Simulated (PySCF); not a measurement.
# AgI6 (-4): ligand-field states, part 2 of 2

PySCF 2.14.0. Atoms count from 0. The steps go on from the part before.

## 6. Ligand-field states: state-averaged CASSCF (bond length × 1.02) in water

The job: settings as JSON, then the geometry in Å.

```
{"job": {"kind": "lf", "basis": {"metal": "x2c-TZVPall", "ligand": "x2c-SVPall"}, "nevpt": true, "solvent": "water", "reuse": true}, "charge": -4, "metal": "Ag", "open_shell": "d9"}
Ag     0.000000     0.000000     0.000000
I      0.000000     0.000000     3.060000
I      0.000000     0.000000    -3.060000
I      3.060000     0.000000     0.000000
I     -3.060000     0.000000     0.000000
I      0.000000     3.060000     0.000000
I     -0.000000    -3.060000     0.000000
```

Method: state-averaged CASSCF of the metal d shell, SC-NEVPT2 on the averaged canonical orbitals, state-interaction spin-orbit coupling.

Standard output:

```text
basis functions 279, electrons 369, active (9e, 5o)
start from the orbitals of the previous structure
stage 1: DIIS on the effective Fock matrix, level shift 0.30
cycle   1  E = -47984.5811751855  dE = -4.798e+04  max|g| = 3.831e+00
cycle   2  E = -47985.9901366102  dE = -1.409e+00  max|g| = 3.798e-01
cycle   3  E = -47986.0585216580  dE = -6.839e-02  max|g| = 1.351e-01
cycle   4  E = -47986.0594642070  dE = -9.425e-04  max|g| = 3.883e-02
cycle   5  E = -47986.0695241963  dE = -1.006e-02  max|g| = 2.444e-02
cycle   6  E = -47986.0484135278  dE =  2.111e-02  max|g| = 7.650e-02
cycle   7  E = -47986.0275185178  dE =  2.090e-02  max|g| = 1.223e-01
cycle   8  E = -47986.0174234772  dE =  1.010e-02  max|g| = 1.466e-01
cycle   9  E = -47986.0146280406  dE =  2.795e-03  max|g| = 1.505e-01
cycle  10  E = -47986.0211616624  dE = -6.534e-03  max|g| = 1.338e-01
cycle  11  E = -47986.0269281172  dE = -5.766e-03  max|g| = 1.188e-01
cycle  12  E = -47986.0329421946  dE = -6.014e-03  max|g| = 1.081e-01
cycle  13  E = -47986.0380259023  dE = -5.084e-03  max|g| = 1.034e-01
cycle  14  E = -47986.0520525773  dE = -1.403e-02  max|g| = 5.957e-02
cycle  15  E = -47986.0556512081  dE = -3.599e-03  max|g| = 2.642e-02
stage 2: quasi-Newton rotations from the point of smallest gradient
cycle  17  E = -47986.0712960257  dE = -1.772e-03  max|g| = 1.800e-02
cycle  18  E = -47986.0722909859  dE = -9.950e-04  max|g| = 6.963e-03
cycle  19  E = -47986.0727196229  dE = -4.286e-04  max|g| = 6.670e-03
cycle  20  E = -47986.0730075058  dE = -2.879e-04  max|g| = 2.282e-03
cycle  21  E = -47986.0730328134  dE = -2.531e-05  max|g| = 7.439e-04
cycle  22  E = -47986.0730442218  dE = -1.141e-05  max|g| = 6.403e-04
cycle  23  E = -47986.0730486782  dE = -4.456e-06  max|g| = 5.961e-04
cycle  24  E = -47986.0730508717  dE = -2.193e-06  max|g| = 3.242e-04
cycle  25  E = -47986.0730511432  dE = -2.715e-07  max|g| = 7.967e-05
cycle  26  E = -47986.0730511699  dE = -2.669e-08  max|g| = 2.091e-05
cycle  27  E = -47986.0730511768  dE = -6.934e-09  max|g| = 1.758e-05
cycle  28  E = -47986.0730511830  dE = -6.192e-09  max|g| = 1.897e-05
cycle  29  E = -47986.0730511847  dE = -1.659e-09  max|g| = 7.811e-06
converged average energy = -47986.0730511847

 mult deg   label        CASSCF/cm-1   NEVPT2/cm-1
   2   2   2Eg                 0.0           0.0
   2   3   2T2g             7362.4       15733.5

spin-orbit levels / cm-1
      0.00  x2  2Eg 0.99
      0.07  x2  2Eg 0.99
  14143.01  x2  2T2g 1.00
  16942.77  x2  2T2g 0.99
  16942.79  x2  2T2g 0.99
```

Wall time 5.8 min (1 thread of Arm Neoverse N1, shared host); peak memory 0.72 GiB.

Warnings kept with the result: strongly covalent, metal-shell active space is small for this complex.

From this job:

```tsv
quantity	value
spin-orbit constant ζ	1440 cm⁻¹
```

Powder susceptibility:

```tsv
T (K)	χT (cm³ K/mol)	μ(eff)
2	0.477	1.95
20	0.478	1.96
100	0.482	1.96
300	0.490	1.98
```

## 7. Ligand-field states: state-averaged CASSCF (bond length × 1.05) in water

The job: settings as JSON, then the geometry in Å.

```
{"job": {"kind": "lf", "basis": {"metal": "x2c-TZVPall", "ligand": "x2c-SVPall"}, "nevpt": true, "solvent": "water", "reuse": true}, "charge": -4, "metal": "Ag", "open_shell": "d9"}
Ag     0.000000     0.000000     0.000000
I      0.000000     0.000000     3.150000
I      0.000000     0.000000    -3.150000
I      3.150000     0.000000     0.000000
I     -3.150000     0.000000     0.000000
I      0.000000     3.150000     0.000000
I     -0.000000    -3.150000     0.000000
```

With the program's defaults for keys left out, this is: state-averaged CASSCF of the metal d shell, SC-NEVPT2 on the averaged canonical orbitals, state-interaction spin-orbit coupling.

Standard output:

```text
basis functions 279, electrons 369, active (9e, 5o)
start from the orbitals of the previous structure
stage 1: DIIS on the effective Fock matrix, level shift 0.30
cycle   1  E = -47985.4721548617  dE = -4.799e+04  max|g| = 2.305e+00
cycle   2  E = -47986.0450440024  dE = -5.729e-01  max|g| = 2.430e-01
cycle   3  E = -47986.0376552086  dE =  7.389e-03  max|g| = 8.351e-02
cycle   4  E = -47986.0683746160  dE = -3.072e-02  max|g| = 9.865e-02
cycle   5  E = -47986.0767855352  dE = -8.411e-03  max|g| = 2.693e-02
cycle   6  E = -47986.0784969356  dE = -1.711e-03  max|g| = 2.357e-02
cycle   7  E = -47986.0792159497  dE = -7.190e-04  max|g| = 1.956e-02
cycle   8  E = -47986.0616816173  dE =  1.753e-02  max|g| = 6.910e-02
cycle   9  E = -47986.0311598028  dE =  3.052e-02  max|g| = 1.459e-01
cycle  10  E = -47986.0167391389  dE =  1.442e-02  max|g| = 1.916e-01
cycle  11  E = -47986.0115912436  dE =  5.148e-03  max|g| = 2.092e-01
cycle  12  E = -47986.0097640698  dE =  1.827e-03  max|g| = 2.165e-01
cycle  13  E = -47986.0089522791  dE =  8.118e-04  max|g| = 2.314e-01
cycle  14  E = -47986.0053574831  dE =  3.595e-03  max|g| = 2.468e-01
cycle  15  E = -47985.9990292553  dE =  6.328e-03  max|g| = 2.665e-01
stage 2: quasi-Newton rotations from the point of smallest gradient
cycle  17  E = -47986.0795248314  dE = -3.089e-04  max|g| = 1.800e-02
cycle  18  E = -47986.0797003168  dE = -1.755e-04  max|g| = 2.118e-03
cycle  19  E = -47986.0797457030  dE = -4.539e-05  max|g| = 2.178e-03
cycle  20  E = -47986.0797904930  dE = -4.479e-05  max|g| = 2.083e-03
cycle  21  E = -47986.0798026391  dE = -1.215e-05  max|g| = 1.072e-03
cycle  22  E = -47986.0798057026  dE = -3.063e-06  max|g| = 2.008e-04
cycle  23  E = -47986.0798061106  dE = -4.080e-07  max|g| = 1.119e-04
cycle  24  E = -47986.0798062892  dE = -1.786e-07  max|g| = 1.061e-04
cycle  25  E = -47986.0798063783  dE = -8.906e-08  max|g| = 7.238e-05
cycle  26  E = -47986.0798063960  dE = -1.773e-08  max|g| = 2.437e-05
cycle  27  E = -47986.0798063974  dE = -1.361e-09  max|g| = 4.064e-06
converged average energy = -47986.0798063974

 mult deg   label        CASSCF/cm-1   NEVPT2/cm-1
   2   2   2Eg                 0.0           0.0
   2   3   2T2g             6260.3       14244.8

spin-orbit levels / cm-1
      0.00  x4  2Eg 0.99
  12680.43  x2  2T2g 1.00
  15506.24  x4  2T2g 0.99
```

Wall time 5.4 min (1 thread of Arm Neoverse N1, shared host); peak memory 0.7 GiB.

From this job:

```tsv
quantity	value
spin-orbit constant ζ	1470 cm⁻¹
```

Powder susceptibility:

```tsv
T (K)	χT (cm³ K/mol)	μ(eff)
2	0.494	1.99
20	0.495	1.99
100	0.499	2.00
300	0.508	2.02
```

## 8. Ligand-field states: state-averaged CASSCF (bond length × 1.09) in water

The job: settings as JSON, then the geometry in Å.

```
{"job": {"kind": "lf", "basis": {"metal": "x2c-TZVPall", "ligand": "x2c-SVPall"}, "nevpt": true, "solvent": "water", "reuse": true}, "charge": -4, "metal": "Ag", "open_shell": "d9"}
Ag     0.000000     0.000000     0.000000
I      0.000000     0.000000     3.270000
I      0.000000     0.000000    -3.270000
I      3.270000     0.000000     0.000000
I     -3.270000     0.000000     0.000000
I      0.000000     3.270000     0.000000
I     -0.000000    -3.270000     0.000000
```

With the program's defaults for keys left out, this is: state-averaged CASSCF of the metal d shell, SC-NEVPT2 on the averaged canonical orbitals, state-interaction spin-orbit coupling.

Standard output:

```text
basis functions 279, electrons 369, active (9e, 5o)
start from the orbitals of the previous structure
stage 1: DIIS on the effective Fock matrix, level shift 0.30
cycle   1  E = -47985.3246440448  dE = -4.799e+04  max|g| = 2.856e+00
cycle   2  E = -47986.0173649026  dE = -6.927e-01  max|g| = 2.470e-01
cycle   3  E = -47986.0670236045  dE = -4.966e-02  max|g| = 8.760e-02
cycle   4  E = -47986.0518609819  dE =  1.516e-02  max|g| = 4.314e-02
cycle   5  E = -47986.0427938553  dE =  9.067e-03  max|g| = 5.268e-02
cycle   6  E = -47986.0345154516  dE =  8.278e-03  max|g| = 8.915e-02
cycle   7  E = -47986.0387619562  dE = -4.247e-03  max|g| = 8.355e-02
cycle   8  E = -47986.0666500823  dE = -2.789e-02  max|g| = 1.183e-02
cycle   9  E = -47986.0749553994  dE = -8.305e-03  max|g| = 1.053e-02
cycle  10  E = -47986.0746268849  dE =  3.285e-04  max|g| = 2.203e-02
cycle  11  E = -47986.0439687657  dE =  3.066e-02  max|g| = 5.427e-02
cycle  12  E = -47986.0301080811  dE =  1.386e-02  max|g| = 1.172e-01
cycle  13  E = -47986.0264967024  dE =  3.611e-03  max|g| = 1.522e-01
cycle  14  E = -47986.0263844523  dE =  1.123e-04  max|g| = 1.716e-01
cycle  15  E = -47986.0272315343  dE = -8.471e-04  max|g| = 1.691e-01
stage 2: quasi-Newton rotations from the point of smallest gradient
cycle  17  E = -47986.0755203917  dE = -5.650e-04  max|g| = 8.034e-03
cycle  18  E = -47986.0767479740  dE = -1.228e-03  max|g| = 9.737e-03
cycle  19  E = -47986.0772966012  dE = -5.486e-04  max|g| = 7.417e-03
cycle  20  E = -47986.0774537464  dE = -1.571e-04  max|g| = 2.357e-03
cycle  21  E = -47986.0775028826  dE = -4.914e-05  max|g| = 1.295e-03
cycle  22  E = -47986.0775226854  dE = -1.980e-05  max|g| = 1.155e-03
cycle  23  E = -47986.0775373770  dE = -1.469e-05  max|g| = 9.170e-04
cycle  24  E = -47986.0775397533  dE = -2.376e-06  max|g| = 3.515e-04
cycle  25  E = -47986.0775400543  dE = -3.009e-07  max|g| = 6.989e-05
cycle  26  E = -47986.0775400648  dE = -1.059e-08  max|g| = 1.743e-05
cycle  27  E = -47986.0775400655  dE = -6.548e-10  max|g| = 3.361e-06
converged average energy = -47986.0775400655

 mult deg   label        CASSCF/cm-1   NEVPT2/cm-1
   2   2   2Eg                 0.0           0.0
   2   3   2T2g             5097.8       12673.3

spin-orbit levels / cm-1
      0.00  x4  2Eg 0.98
  11143.02  x2  2T2g 1.00
  14002.77  x4  2T2g 0.98
```

Wall time 5.4 min (1 thread of Arm Neoverse N1, shared host); peak memory 0.7 GiB.

Key values:

```tsv
quantity	value
spin-orbit constant ζ	1503 cm⁻¹
```

Powder susceptibility:

```tsv
T (K)	χT (cm³ K/mol)	μ(eff)
2	0.515	2.03
20	0.516	2.03
100	0.521	2.04
300	0.532	2.06
```

## 9. The runs side by side

From the NEVPT2 states (cm⁻¹; the spread is that of the fitted one-electron ligand-field levels):

```tsv
step	setting	ground state	next state	orbital spread	ζ	μ(eff), 300 K
2	as given	2Eg	2T2g at 16970	16970	1414	1.95
3	bond length × 0.92	2Eg	2T2g at 24335	24335	1227	1.85
4	bond length × 0.95	2Eg	2T2g at 21122	21122	1316	1.89
5	bond length × 0.98	2Eg	2T2g at 18366	18366	1384	1.93
6	bond length × 1.02	2Eg	2T2g at 15734	15734	1440	1.98
7	bond length × 1.05	2Eg	2T2g at 14245	14245	1470	2.02
8	bond length × 1.09	2Eg	2T2g at 12673	12673	1503	2.06
```

## 10. What came out

What follows sums up all 2 parts.

| quantity | value |
| --- | --- |
| spin-orbit constant ζ (step 2, state-averaged CASSCF in water) | 1414 cm⁻¹ |
| ground multiplicity, μ(eff) at 300 K (step 2, 6 donors at 3.00 Å) | 2, 1.95 μB |
| ground multiplicity, μ(eff) at 300 K (step 3, 6 donors at 2.76 Å) | 2, 1.85 μB |
| ground multiplicity, μ(eff) at 300 K (step 4, 6 donors at 2.85 Å) | 2, 1.89 μB |
| ground multiplicity, μ(eff) at 300 K (step 5, 6 donors at 2.94 Å) | 2, 1.93 μB |
| ground multiplicity, μ(eff) at 300 K (step 6, 6 donors at 3.06 Å) | 2, 1.98 μB |
| ground multiplicity, μ(eff) at 300 K (step 7, 6 donors at 3.15 Å) | 2, 2.02 μB |
| ground multiplicity, μ(eff) at 300 K (step 8, 6 donors at 3.27 Å) | 2, 2.06 μB |

In words: In step 2, χT goes from 0.47 at 2 K to 0.48 cm³ K/mol at 300 K: nearly flat, so one level governs the whole range. The spread of the ligand-field levels runs from 12673 cm⁻¹ (bond length × 1.09) to 24335 cm⁻¹ (bond length × 0.92); μ(eff) at 300 K: 1.85 to 2.06 μB. The bonding is strongly covalent, and an active space of the metal's shell alone is small for it, so these values are rough.
